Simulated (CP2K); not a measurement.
# GFN2-xTB run of InSiH3Cl2O (SMILES [SiH3][O][In]([Cl])[Cl])

Aim: the energy difference between two shapes of InSiH3Cl2O at GFN2-xTB, from 2 runs. 

The calculation is run with CP2K 2026.2.

## Step 1: The structure to begin with

InSiH3Cl2O: 8 atoms, total charge 0, spin state singlet. SMILES: `[SiH3][O][In]([Cl])[Cl]`. The shape comes from GFN2-xTB, which is rough for such elements, and wasn't checked as a minimum.

Bond lengths: Si1–O2 1.620 Å, O2–In3 1.963 Å, In3–Cl4 2.286 Å, In3–Cl5 2.283 Å, Si1–H6 1.473 Å, Si1–H7 1.471 Å, Si1–H8 1.463 Å. Angles: Si1–O2–In3 135.4°, O2–In3–Cl4 116.8°, O2–In3–Cl5 115.5°, Cl4–In3–Cl5 127.5°, O2–Si1–H6 111.0°, O2–Si1–H7 109.8°, O2–Si1–H8 100.7°, H6–Si1–H7 109.1°, H6–Si1–H8 112.8°, H7–Si1–H8 113.2°.

## Step 2: A single-point energy at GFN2-xTB

Input file job.inp:

```
&global
  project_name job
  run_type ENERGY
  print_level MEDIUM
&end global

&force_eval
  method QS
  &dft
    &qs
      method XTB
      eps_default 1.0E-10
      &xtb
        gfn_type TBLITE
        &tblite
          method GFN2
        &end tblite
        check_atomic_charges F
      &end xtb
    &end qs
    &poisson
      periodic NONE
      poisson_solver ANALYTIC
    &end poisson
    &scf
      scf_guess ATOMIC
      eps_scf 1.0E-07
      max_scf 150
      added_mos 8
      &diagonalization
        algorithm STANDARD
      &end diagonalization
      &mixing
        method DIRECT_P_MIXING
        alpha 0.4
      &end mixing
    &end scf
    &print
      &moments
        periodic F
        reference COM
        max_moment 1
      &end moments
      &mo ON
        energies T
        occupation_numbers T
        ndigits 6
        &each
          qs_scf 0
        &end each
        add_last NUMERIC
      &end mo
      &hirshfeld OFF
      &end hirshfeld
    &end print
  &end dft
  &subsys
    &cell
      abc 16.7 15.8 16.9
      periodic NONE
    &end cell
    &coord
      UNIT bohr
      Si    -2.1803471    -0.1844562     1.8633267
      O      0.4642490     0.9623241     0.8318763
      In     2.6356010     0.3604464    -2.1138476
      Cl     4.7146777    -3.4243916    -2.2607927
      Cl     3.0204626     3.6761598    -4.8479790
      H     -2.0592535    -2.9591599     2.0480474
      H     -4.2494271     0.5238321     0.1464727
      H     -2.3459816     1.0452264     4.3328774
    &end coord
    &topology
      &center_coordinates
      &end center_coordinates
    &end topology
  &end subsys
&end force_eval
```

Started as:

```sh
$ OMP_NUM_THREADS=1 cp2k.psmp -i job.inp -o job.out
```

Log:

```text
CP2K| version string:                                       CP2K version 2026.2
[...]
 GLOBAL| Method name                                                        CP2K
[...]
 GLOBAL| Run type                                                         ENERGY
[...]
                             - Atoms:                                          8
[...]
                             - Spherical basis functions:                     43
[...]
 Number of electrons:                                                         30
[...]
  *** SCF run converged in    23 steps ***
[...]
  Fermi energy:                                                -0.37152044564774
[...]
 TB_DIPOLE| Moment [Debye]         -0.78644985      -0.67781180      -0.23236496
 TB_DIPOLE| Derivative [a.u.]       0.00000000       0.00000000       0.00000000
[...]
 ENERGY| Total FORCE_EVAL ( QS ) energy [hartree]            -17.809083053952303
[...]
```

Wall time 0.46 s (1 thread of Arm Neoverse N1, shared host); peak memory 0.14 GiB.

## Step 3: The distorted shape at the same level

Input file mol.inp:

```
&GLOBAL
  PROJECT_NAME mol
  RUN_TYPE ENERGY
  PRINT_LEVEL MEDIUM
&END

&FORCE_EVAL
  METHOD QUICKSTEP
  &DFT
    &QS
      METHOD XTB
      EPS_DEFAULT 1.0E-10
      &XTB
        GFN_TYPE TBLITE
        &TBLITE
          METHOD GFN2
        &END
        CHECK_ATOMIC_CHARGES F
      &END
    &END
    &POISSON
      PERIODIC NONE
      POISSON_SOLVER ANALYTIC
    &END
    &SCF
      SCF_GUESS ATOMIC
      EPS_SCF 1.0E-07
      MAX_SCF 150
      ADDED_MOS 8
      &DIAGONALIZATION
        ALGORITHM STANDARD
      &END
      &MIXING
        METHOD DIRECT_P_MIXING
        ALPHA 0.4
      &END
    &END
    &PRINT
      &MOMENTS
        PERIODIC F
        REFERENCE COM
        MAX_MOMENT 1
      &END
      &MO ON
        ENERGIES T
        OCCUPATION_NUMBERS T
        NDIGITS 6
        &EACH
          QS_SCF 0
        &END
        ADD_LAST NUMERIC
      &END
      &HIRSHFELD OFF
      &END
    &END
  &END
  &SUBSYS
    &CELL
      ABC 16.7 15.8 16.8
      PERIODIC NONE
    &END
    &COORD
      UNIT bohr
      Si    -2.1408197    -0.0629071     1.7862353
      O      0.4721632     0.8212202     0.7031331
      In     2.5237236     0.4657627    -2.1468064
      Cl     4.7605697    -3.5408970    -2.1975776
      Cl     3.0683918     3.6736843    -4.7542750
      H     -1.9488538    -2.9412189     1.9459871
      H     -4.2144011     0.5829163     0.2442906
      H     -2.2740624     1.1639541     4.3594262
    &END
    &TOPOLOGY
      &CENTER_COORDINATES
      &END
    &END
  &END
&END
```

Started as:

```sh
$ OMP_NUM_THREADS=1 cp2k.psmp -i mol.inp > mol.out 2>&1
```

Log:

```text
CP2K| version string:                                       CP2K version 2026.2
[...]
 GLOBAL| Method name                                                        CP2K
[...]
 GLOBAL| Run type                                                         ENERGY
[...]
                             - Atoms:                                          8
[...]
                             - Spherical basis functions:                     43
[...]
 Number of electrons:                                                         30
[...]
  *** SCF run converged in    23 steps ***
[...]
  Fermi energy:                                                -0.37382429597868
[...]
 TB_DIPOLE| Moment [Debye]         -1.07070118       0.39612456      -0.55671755
 TB_DIPOLE| Derivative [a.u.]       0.00000000       0.00000000       0.00000000
[...]
 ENERGY| Total FORCE_EVAL ( QS ) energy [hartree]            -17.797615656136880
[...]
```

It took 0.44 s on 1 thread of Arm Neoverse N1, shared host; peak memory 0.14 GiB.

## Step 4: Outcome

Level: GFN2-xTB.

| quantity | value |
| --- | --- |
| first shape: total energy | -17.80908 Eh |
| first shape: dipole moment (from atomic charges alone) | 1.06 D |
| first shape: HOMO energy | -11.38 eV |
| first shape: LUMO energy | -9.21 eV |
| first shape: HOMO–LUMO gap | 2.16 eV |
| distorted shape: total energy | -17.79762 Eh |
| distorted shape: dipole moment (from atomic charges alone) | 1.27 D |
| distorted shape: HOMO energy | -11.21 eV |
| distorted shape: LUMO energy | -9.28 eV |
| distorted shape: HOMO–LUMO gap | 1.93 eV |
| energy change with the atoms displaced | 0.312 eV |

**Reading.** With the atoms displaced the energy rises by 0.31 eV (7.2 kcal/mol). The dipole (first shape) comes from point charges on the atoms alone, without atomic dipoles, so it is partial. The dipole (distorted shape) comes from point charges on the atoms alone, without atomic dipoles, so it is partial.
